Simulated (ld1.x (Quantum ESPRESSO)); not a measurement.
**Pseudopotential generation for chromium: TM, Wu–Cohen**

Aim: build the potential from the settings below, then test how well it stands in for the atom: other configurations, scattering, ghost states and the plane-wave cutoff that it needs.

The numbers are computed with ld1.x (Quantum ESPRESSO) 7.5 (Wu–Cohen, scalar-relativistic, spin-unpolarised reference atom).

**1. Starting point**

The settings as typed:

| Item | Value |
| --- | --- |
| element | chromium (Cr, Z = 24) |
| type | norm-conserving Troullier–Martins (Kleinman–Bylander form) |
| frozen core | [Ne] |
| valence charge | 14 |
| reference configuration | 3s2 3p6 3d5 4s0.5 4p0 (charge +0.5) |
| partial waves | 3s (bound): rc 1.40 bohr; 3p (bound): rc 1.55 bohr; 3d (bound): rc 1.80 bohr |
| occupied shells without a wave | 4s |
| local potential | the d channel |
| core correction | Bessel-smoothed model core inside 0.80 bohr |

An earlier all-electron run gives the scale for the radii.

All-electron outer shells of the reference configuration (Wu–Cohen, scalar-relativistic, ld1.x):

| shell | level (eV) | outermost node (bohr) | outermost maximum (bohr) |
| --- | --- | --- | --- |
| 2s | -669.88 | 0.09 | 0.24 |
| 2p | -563.87 | – | 0.20 |
| 3s | -77.07 | 0.36 | 0.78 |
| 3p | -48.66 | 0.33 | 0.80 |
| 4s | -6.82 | 1.12 | 2.64 |
| 3d | -6.21 | – | 0.84 |
| 4p | -3.26 | 1.24 | 3.48 |

**2. The generation run**

The input, Cr.in:

```
 &input
   title='Cr', zed=24., rel=1, dft='WC', iswitch=3,
   config='[Ar] 3d5 4s0.5 4p0',
   nld=3, rlderiv=1.95, eminld=-8.0, emaxld=5.0, deld=0.04
 /
 &inputp
   pseudotype=2, tm=.true., lloc=2,
   nlcc=.true., new_core_ps=.true., rcore=0.80,
   file_pseudopw='Cr.UPF', file_wfcaegen='ae.wfc', file_wfcncgen='nc.wfc', file_beta='beta', file_chi='chi'
 /
3
3S  1  0   2.00   0.00  1.40  1.40  0.0
3P  2  1   6.00   0.00  1.55  1.55  0.0
3D  3  2   5.00   0.00  1.80  1.80  0.0
 &test
   configts(1)='3s2 3p6 3d5 4s0.5 4p0'
 /
```

Started as:

```
$ ld1.x < Cr.in > Cr.out
```

The output, Cr.out (without the banner and most projector matrices):

```text
     Program LD1 v.7.5
     --------------------------- All-electron run ----------------------------

     Cr
     scalar relativistic calculation

     atomic number is 24.00
     dft =WC   lsd =0 sic =0 latt =0  beta=0.20 tr2=1.0E-14
     Exchange-correlation= WC
                           (   1   4  11   4   0   0   0)
     mesh =1183 r(mesh) =  99.18097 a.u. xmin = -7.00 dx = 0.01250
     1 Ry =  13.60569312 eV, c = 137.03599908

     n l     nl                  e(Ry)          e(Ha)          e(eV)
     1 0     1S 1( 2.00)      -432.3361      -216.1680     -5882.2322
     2 0     2S 1( 2.00)       -49.2354       -24.6177      -669.8821
     2 1     2P 1( 6.00)       -41.4434       -20.7217      -563.8656
     3 0     3S 1( 2.00)        -5.6643        -2.8322       -77.0674
     3 1     3P 1( 6.00)        -3.5762        -1.7881       -48.6566
     3 2     3D 1( 5.00)        -0.4564        -0.2282        -6.2099
     4 0     4S 1( 0.50)        -0.5010        -0.2505        -6.8169
     4 1     4P 1( 0.00)        -0.2396        -0.1198        -3.2600

     final scf error:  4.4E-15 reached in  31 iterations

     Etot =   -2100.088442 Ry,   -1050.044221 Ha,  -28573.158868 eV

     Ekin =    2121.336094 Ry,    1060.668047 Ha,   28862.247907 eV
     Encl =   -5007.342515 Ry,   -2503.671257 Ha,  -68128.365620 eV
     Eh   =     882.245263 Ry,     441.122632 Ha,   12003.558310 eV
     Exc  =     -96.327284 Ry,     -48.163642 Ha,   -1310.599465 eV

     normalization and overlap integrals

     s(1S/1S) =  1.000000  <r> =   0.0636  <r2> =    0.0054  r(max) =   0.0417
     s(2S/2S) =  1.000000  <r> =   0.2933  <r2> =    0.1017  r(max) =   0.2428
     s(2P/2P) =  1.000000  <r> =   0.2599  <r2> =    0.0832  r(max) =   0.1988
     s(3S/3S) =  1.000000  <r> =   0.9032  <r2> =    0.9431  r(max) =   0.7764
     s(3P/3P) =  1.000000  <r> =   0.9675  <r2> =    1.1076  r(max) =   0.7961
     s(3D/3D) =  1.000000  <r> =   1.4584  <r2> =    2.9662  r(max) =   0.8369
     s(4S/4S) =  1.000000  <r> =   3.2104  <r2> =   11.9096  r(max) =   2.6431
     s(4P/4P) =  1.000000  <r> =   4.4006  <r2> =   22.7005  r(max) =   3.4797

     ------------------------ End of All-electron run ------------------------

     --------------------- Generating NC pseudopotential ---------------------

      Generating local pot.: lloc=2, matching radius rcloc =   1.8000

      Computing core charge for nlcc:

       r > 0.81 : true rho core
      Core charge pseudized with two Bessel functions
      Integrated core pseudo-charge :   1.32

      Wfc   3S  rcut= 1.415  Using Troullier-Martins method

      Wfc   3P  rcut= 1.564  Using Troullier-Martins method

     ------------------- End of pseudopotential generation -------------------

     [... the all-electron block is printed once more ...]


     Computing logarithmic derivative in   1.94588

       Warning: n=1, l=0 expected 0 nodes, found 1
       Setting wfc to zero for this iteration
       (This warning will only be printed once per wavefunction)

     Computing logarithmic derivative in   1.94588
     Computing the partial wave expansion
     R is outside the sphere for l=    0 j= 0.00
     R is outside the sphere for l=    1 j= 0.00
       no projector for channel:   2

     ---------------------- Testing the pseudopotential ----------------------

     Cr
     scalar relativistic calculation

     atomic number is 24.00   valence charge is 14.00
     dft =WC   lsd =0 sic =0 latt =0  beta=0.20 tr2=1.0E-14
     mesh =1183 r(mesh) =  99.18097 xmin = -7.00 dx = 0.01250

     n l     nl             e AE (Ry)        e PS (Ry)    De AE-PS (Ry)
     1 0     3S   1( 2.00)       -5.66435       -5.66435       -0.00000
     2 1     3P   1( 6.00)       -3.57620       -3.57620        0.00000
     3 2     3D   1( 5.00)       -0.45642       -0.45642        0.00000
     2 0     4S   1( 0.50)       -0.50103       -0.52195        0.02091  !
     3 1     4P   1( 0.00)       -0.23960       -0.23000       -0.00960  !

     eps = 4.0E-15  iter = 19

     Etot =   -2100.088442 Ry,   -1050.044221 Ha,  -28573.158868 eV
     Etotps =  -173.441002 Ry,     -86.720501 Ha,   -2359.785050 eV

     Ekin =      78.445062 Ry,      39.222531 Ha,    1067.299445 eV
     Encl =    -403.860738 Ry,    -201.930369 Ha,   -5494.805260 eV
     Ehrt =     142.165642 Ry,      71.082821 Ha,    1934.262099 eV
     Ecxc =     -21.759097 Ry,     -10.879549 Ha,    -296.047602 eV
     (Ecc =      -1.452170 Ry,      -0.726085 Ha,     -19.757775 eV)
     Epseu=      31.568128 Ry,      15.784064 Ha,     429.506268 eV

     ---------------------- End of pseudopotential test ----------------------
```

Wall time 1.7 s (1 thread, shared host). This counts the later configuration tests of the new file too.

All-electron and pseudo partial waves u(r) = r·R(r), from the program's wave files:

```tsv
r (bohr)	3d AE	3d PS	3p AE	3p PS
0.090	0.0356	0.0044	-0.4271	0.0369
0.180	0.1596	0.0337	-0.5479	0.1421
0.270	0.3217	0.1050	-0.2689	0.3005
0.360	0.4768	0.2223	0.1416	0.4891
0.450	0.6038	0.3746	0.5199	0.6814
0.540	0.6973	0.5399	0.8033	0.8518
0.630	0.7594	0.6920	0.9828	0.9807
0.720	0.7943	0.8091	1.0723	1.0577
0.810	0.8078	0.8798	1.0929	1.0824
0.900	0.8057	0.9045	1.0657	1.0622
0.990	0.7926	0.8922	1.0081	1.0090
1.080	0.7721	0.8558	0.9332	0.9353
1.170	0.7471	0.8077	0.8502	0.8517
1.260	0.7193	0.7573	0.7652	0.7659
1.350	0.6901	0.7104	0.6824	0.6825
1.440	0.6603	0.6691	0.6040	0.6041
1.530	0.6306	0.6334	0.5316	0.5316
1.620	0.6015	0.6020	0.4656	0.4656
1.710	0.5731	0.5731	0.4062	0.4062
1.800	0.5457	0.5457	0.3532	0.3532
1.890	0.5193	0.5193	0.3063	0.3063
1.980	0.4940	0.4940	0.2651	0.2651
2.070	0.4700	0.4700	0.2290	0.2290
2.160	0.4470	0.4470	0.1974	0.1974
2.250	0.4251	0.4251	0.1700	0.1700
2.340	0.4043	0.4043	0.1462	0.1462
```

**3. Configuration tests**

The input, Cr.test.in:

```
 &input
   title='Cr', zed=24., rel=1, dft='WC', iswitch=2,
   config='[Ar] 3d5 4s0.5 4p0'
 /
 &test
   file_pseudo='Cr.UPF', nconf=8,
   configts(1)='3s2 3p6 3d5 4s0.5 4p0',
   configts(2)='3s2 3p6 3d5 4s1 4p0',
   configts(3)='3s2 3p6 3d5 4s0 4p0',
   configts(4)='3s2 3p6 3d4 4s0 4p0',
   configts(5)='3s2 3p6 3d4 4s1 4p0',
   configts(6)='3s2 3p6 3d5.5 4s0.5 4p0',
   configts(7)='3s2 3p6 3d5 4s0 4p1',
   configts(8)='3s2 3p6 3d3 4s0 4p0'
 /
```

Started as:

```
$ ld1.x < Cr.test.in > Cr.test.out
```

Cr.test.out, the pseudopotential blocks, each with the warnings that came before it:

```text
     Warning: n=1, l=0 expected 0 nodes, found 1
     ---------------------- Testing the pseudopotential ----------------------

     Cr
     scalar relativistic calculation

     atomic number is 24.00   valence charge is 14.00
     dft =WC   lsd =0 sic =0 latt =0  beta=0.20 tr2=1.0E-14
     mesh =1183 r(mesh) =  99.18097 xmin = -7.00 dx = 0.01250

     n l     nl             e AE (Ry)        e PS (Ry)    De AE-PS (Ry)
     1 0     3S   1( 2.00)       -5.66435       -5.66435       -0.00000
     2 1     3P   1( 6.00)       -3.57620       -3.57620        0.00000
     3 2     3D   1( 5.00)       -0.45642       -0.45642        0.00000
     2 0     4S   1( 0.50)       -0.50103       -0.52195        0.02091  !
     3 1     4P   1( 0.00)       -0.23960       -0.23000       -0.00960  !

     eps = 4.1E-15  iter = 19

     Etot =   -2100.088442 Ry,   -1050.044221 Ha,  -28573.158868 eV
     Etotps =  -173.441002 Ry,     -86.720501 Ha,   -2359.785050 eV

     Ekin =      78.445062 Ry,      39.222531 Ha,    1067.299445 eV
     Encl =    -403.860738 Ry,    -201.930369 Ha,   -5494.805260 eV
     Ehrt =     142.165642 Ry,      71.082821 Ha,    1934.262099 eV
     Ecxc =     -21.759097 Ry,     -10.879549 Ha,    -296.047602 eV
     (Ecc =      -1.452170 Ry,      -0.726085 Ha,     -19.757775 eV)
     Epseu=      31.568128 Ry,      15.784064 Ha,     429.506269 eV

     ---------------------- End of pseudopotential test ----------------------

     ---------------------- Testing the pseudopotential ----------------------

     Cr
     [...]
     n l     nl             e AE (Ry)        e PS (Ry)    De AE-PS (Ry)
     1 0     3S   1( 2.00)       -5.42331       -5.40811       -0.01519  !
     2 1     3P   1( 6.00)       -3.33351       -3.32007       -0.01343  !
     3 2     3D   1( 5.00)       -0.21506       -0.20371       -0.01135  !
     2 0     4S   1( 1.00)       -0.29475       -0.30104        0.00629  !
     3 1     4P   1( 0.00)       -0.06821       -0.05488       -0.01333  !

     eps = 8.8E-15  iter = 20

     Etot =   -2100.286841 Ry,   -1050.143421 Ha,  -28575.858232 eV
     Etotps =  -173.645912 Ry,     -86.822956 Ha,   -2362.572991 eV
     dEtot_ae =      -0.198400 Ry
     dEtot_ps =      -0.204910 Ry,   Delta E=       0.006510 Ry

     [...]
     ---------------------- End of pseudopotential test ----------------------

     ---------------------- Testing the pseudopotential ----------------------

     Cr
     [...]
     n l     nl             e AE (Ry)        e PS (Ry)    De AE-PS (Ry)
     1 0     3S   1( 2.00)       -5.93340       -5.95552        0.02212  !
     2 1     3P   1( 6.00)       -3.84688       -3.86650        0.01962  !
     3 2     3D   1( 5.00)       -0.72249       -0.73918        0.01669  !
     2 0     4S   1( 0.00)       -0.71911       -0.75949        0.04038  !
     3 1     4P   1( 0.00)       -0.42799       -0.42586       -0.00214

     eps = 1.3E-15  iter = 15

     Etot =   -2099.784045 Ry,   -1049.892022 Ha,  -28569.017340 eV
     Etotps =  -173.121206 Ry,     -86.560603 Ha,   -2355.434006 eV
     dEtot_ae =       0.304397 Ry
     dEtot_ps =       0.319796 Ry,   Delta E=      -0.015399 Ry

     [...]
     ---------------------- End of pseudopotential test ----------------------

     ---------------------- Testing the pseudopotential ----------------------

     Cr
     [...]
     n l     nl             e AE (Ry)        e PS (Ry)    De AE-PS (Ry)
     1 0     3S   1( 2.00)       -6.97696       -7.01450        0.03754  !
     2 1     3P   1( 6.00)       -4.87743       -4.91236        0.03493  !
     3 2     3D   1( 4.00)       -1.67797       -1.70494        0.02697  !
     2 0     4S   1( 0.00)       -1.35276       -1.44031        0.08755  !
     3 1     4P   1( 0.00)       -0.97298       -0.96386       -0.00912  !

     eps = 4.4E-15  iter = 14

     Etot =   -2098.606897 Ry,   -1049.303449 Ha,  -28553.001429 eV
     Etotps =  -171.921285 Ry,     -85.960643 Ha,   -2339.108246 eV
     dEtot_ae =       1.481544 Ry
     dEtot_ps =       1.519717 Ry,   Delta E=      -0.038173 Ry

     [...]
     ---------------------- End of pseudopotential test ----------------------

     ---------------------- Testing the pseudopotential ----------------------

     Cr
     [...]
     n l     nl             e AE (Ry)        e PS (Ry)    De AE-PS (Ry)
     1 0     3S   1( 2.00)       -6.29946       -6.26889       -0.03057  !
     2 1     3P   1( 6.00)       -4.19991       -4.17415       -0.02576  !
     3 2     3D   1( 4.00)       -1.01803       -0.99598       -0.02205  !
     2 0     4S   1( 1.00)       -0.83809       -0.86951        0.03142  !
     3 1     4P   1( 0.00)       -0.51221       -0.48853       -0.02368  !

     eps = 1.6E-15  iter = 19

     Etot =   -2099.697346 Ry,   -1049.848673 Ha,  -28567.837746 eV
     Etotps =  -173.071259 Ry,     -86.535629 Ha,   -2354.754438 eV
     dEtot_ae =       0.391095 Ry
     dEtot_ps =       0.369743 Ry,   Delta E=       0.021352 Ry

     [...]
     ---------------------- End of pseudopotential test ----------------------

     Warning: n=2, l=1 expected 0 nodes, found 1
     ---------------------- Testing the pseudopotential ----------------------

     Cr
     [...]
     n l     nl             e AE (Ry)        e PS (Ry)    De AE-PS (Ry)
     1 0     3S   1( 2.00)       -5.32367       -5.32030       -0.00338
     2 1     3P   1( 6.00)       -3.23747       -3.23370       -0.00377
     3 2     3D   1( 5.50)       -0.14151       -0.13760       -0.00391
     2 0     4S   1( 0.50)       -0.27085       -0.27983        0.00898  !
     3 1     4P   1( 0.00)       -0.05825       -0.04939       -0.00886  !

     eps = 6.3E-15  iter = 26

     Etot =   -2100.233860 Ry,   -1050.116930 Ha,  -28575.137385 eV
     Etotps =  -173.585412 Ry,     -86.792706 Ha,   -2361.749847 eV
     dEtot_ae =      -0.145418 Ry
     dEtot_ps =      -0.144410 Ry,   Delta E=      -0.001008 Ry

     [...]
     ---------------------- End of pseudopotential test ----------------------

     ---------------------- Testing the pseudopotential ----------------------

     Cr
     [...]
     n l     nl             e AE (Ry)        e PS (Ry)    De AE-PS (Ry)
     1 0     3S   1( 2.00)       -5.52620       -5.54635        0.02015  !
     2 1     3P   1( 6.00)       -3.43770       -3.45595        0.01825  !
     3 2     3D   1( 5.00)       -0.31440       -0.32871        0.01431  !
     2 0     4S   1( 0.00)       -0.36224       -0.38805        0.02581  !
     3 1     4P   1( 1.00)       -0.12450       -0.11729       -0.00721  !

     eps = 9.4E-15  iter = 24

     Etot =   -2100.053791 Ry,   -1050.026896 Ha,  -28572.687424 eV
     Etotps =  -173.386636 Ry,     -86.693318 Ha,   -2359.045361 eV
     dEtot_ae =       0.034650 Ry
     dEtot_ps =       0.054366 Ry,   Delta E=      -0.019716 Ry

     [...]
     ---------------------- End of pseudopotential test ----------------------

     ---------------------- Testing the pseudopotential ----------------------

     Cr
     [...]
     n l     nl             e AE (Ry)        e PS (Ry)    De AE-PS (Ry)
     1 0     3S   1( 2.00)       -8.27024       -8.31212        0.04187  !
     2 1     3P   1( 6.00)       -6.14977       -6.18866        0.03890  !
     3 2     3D   1( 3.00)       -2.87532       -2.89372        0.01840  !
     2 0     4S   1( 0.00)       -2.11239       -2.29611        0.18372  !
     3 1     4P   1( 0.00)       -1.64937       -1.62725       -0.02212  !

     eps = 6.8E-15  iter = 16

     Etot =   -2096.347870 Ry,   -1048.173935 Ha,  -28522.265802 eV
     Etotps =  -169.637299 Ry,     -84.818650 Ha,   -2308.033033 eV
     dEtot_ae =       3.740571 Ry
     dEtot_ps =       3.803703 Ry,   Delta E=      -0.063132 Ry

     [...]
     ---------------------- End of pseudopotential test ----------------------
```

Excitation and ionisation energies from 3s2 3p6 3d5 4s0.5 4p0, with the error of the potential. A star marks tests that logged a warning.

```csv
valence configuration,charge,ΔE all-electron (eV),error AE − PS (meV)
3s2 3p6 3d5 4s1 4p0,0,-2.699,+89
3s2 3p6 3d5 4s0 4p0,+1,4.142,-210
3s2 3p6 3d4 4s0 4p0,+2,20.157,-519
3s2 3p6 3d4 4s1 4p0,+1,5.321,+291
3s2 3p6 3d5.5 4s0.5 4p0 *,0,-1.979,-14
3s2 3p6 3d5 4s0 4p1,0,0.471,-268
3s2 3p6 3d3 4s0 4p0,+3,50.893,-859
```

**4. Logarithmic derivatives**

Taken from the files of the generation run. The phase is arctan(r·u′/u) with u = r·R, unwrapped, with energies in Ry. A pole is an energy at which the radial function vanishes at the test radius. The pseudo phase is shifted by a multiple of π to meet the all-electron one at the reference energy. Levels narrower than the energy grid can be missing from the poles. The last column is the largest difference on the grid between −1 and +1 Ry.

| channel | radius (bohr) | reference (Ry) | poles AE | poles PS | window around the reference with phases within 0.05 rad (Ry) | largest difference near zero (rad) |
| --- | --- | --- | --- | --- | --- | --- |
| s | 1.95 | -5.66 | -5.49 | -5.49, 2.27 | below -0.6 | 0.798 |
| p | 1.95 | -3.58 | -3.29 | -3.28 | below 0.0 | 0.114 |
| d | 1.95 | -0.46 | 0.25 | 0.30 | below 1.4 | 0.031 |

Phases (rad) along the scan:

```tsv
E (Ry)	s AE	s PS	d AE	d PS
-8.00	1.348	1.350	1.388	1.389
-7.52	1.332	1.335	1.382	1.384
-7.04	1.307	1.310	1.376	1.377
-6.56	1.260	1.264	1.368	1.370
-6.08	1.076	1.083	1.360	1.362
-5.60	-1.457	-1.457	1.351	1.353
-5.12	-1.702	-1.700	1.340	1.343
-4.64	-1.760	-1.757	1.327	1.331
-4.16	-1.795	-1.790	1.312	1.317
-3.68	-1.824	-1.819	1.294	1.299
-3.20	-1.853	-1.847	1.270	1.276
-2.72	-1.886	-1.879	1.238	1.245
-2.24	-1.925	-1.919	1.190	1.200
-1.76	-1.976	-1.972	1.111	1.123
-1.28	-2.044	-2.047	0.941	0.957
-0.80	-2.142	-2.169	0.322	0.339
-0.32	-2.295	-2.398	-1.117	-1.115
0.16	-2.554	-2.907	-1.534	-1.520
0.64	-2.987	-3.742	-1.684	-1.659
1.12	-3.538	-4.276	-1.779	-1.741
1.60	-3.963	-4.525	-1.863	-1.805
2.08	-4.215	-4.668	-1.960	-1.869
2.56	-4.365	-4.773	-2.095	-1.941
3.04	-4.462	-4.869	-2.316	-2.034
3.52	-4.529	-4.980	-2.726	-2.167
4.00	-4.578	-5.139	-3.371	-2.377
4.48	-4.617	-5.428	-3.914	-2.732
4.96	-4.648	-6.033	-4.210	-3.253
```

**5. Cutoff and ghost test in a Bessel basis**

A separate test, outside the generator: the pseudo-atom's Hamiltonian at the reference potential is diagonalised in spherical Bessel functions j_l(qr) that vanish at 20 bohr, with q² up to the cutoff.

All-electron valence levels (Ry): 3s -5.6643, 4s -0.5010, 3p -3.5762, 4p -0.2396, 3d -0.4564. The lowest levels of each channel (Ry) by cutoff; the last column sums, over occupied levels, occupation times the distance from the level at 400 Ry. A positive value at high cutoff is not a bound level.

```tsv
cutoff (Ry)	s #1	s #2	p #1	p #2	d #1	f #1	Σ f·Δε (mRy)
8	-5.3640	-0.4486	-1.6302	-0.1555	-0.0554	0.0307	14318.2
18	-5.6347	-0.4910	-3.0466	-0.2092	-0.0642	0.0307	5213.8
35	-5.6527	-0.5087	-3.5462	-0.2268	-0.2307	0.0307	1338.9
55	-5.6629	-0.5204	-3.5755	-0.2298	-0.4400	0.0307	90.1
80	-5.6637	-0.5218	-3.5759	-0.2300	-0.4561	0.0307	4.5
90	-5.6641	-0.5219	-3.5760	-0.2300	-0.4563	0.0307	2.2
110	-5.6643	-0.5219	-3.5762	-0.2300	-0.4563	0.0307	0.9
140	-5.6643	-0.5219	-3.5762	-0.2300	-0.4564	0.0307	0.3
400	-5.6643	-0.5219	-3.5762	-0.2300	-0.4564	0.0307	0.0
```

The sum stays within 10 mRy from 80 Ry and within 1 mRy from 110 Ry. The sum leaves out empty levels, which can need more. Ghost test: no level below the all-electron spectrum of its channel (s, p, d, f tested).

**6. Summary of results**

| quantity | value |
| --- | --- |
| cutoffs for 10 and 1 mRy, occupied levels | 80 Ry and 110 Ry |
| bound ghosts | none found |
| largest miss of a reference level | 284 meV (4s) |
| largest test error (AE − PS) | -859 meV, for 3s2 3p6 3d3 4s0 4p0 |
| largest phase difference near zero energy, channels read | 0.798 rad |

Already in the reference configuration the 4s level is off by 284 meV; it has no partial wave or projector of its own. By total energies transferability is poor: the largest error is 859 meV on 50.9 eV, for 3s2 3p6 3d3 4s0 4p0. That test lies far up in energy; among those under 40 eV, nearer to bonding, the largest error is 519 meV. The potential is hard: the looser tolerance needs 80 Ry. No bound ghost shows below the valence levels. Near zero energy the largest phase difference among the channels read is 0.80 rad, in the s channel. All of this concerns the isolated atom, not yet a solid.
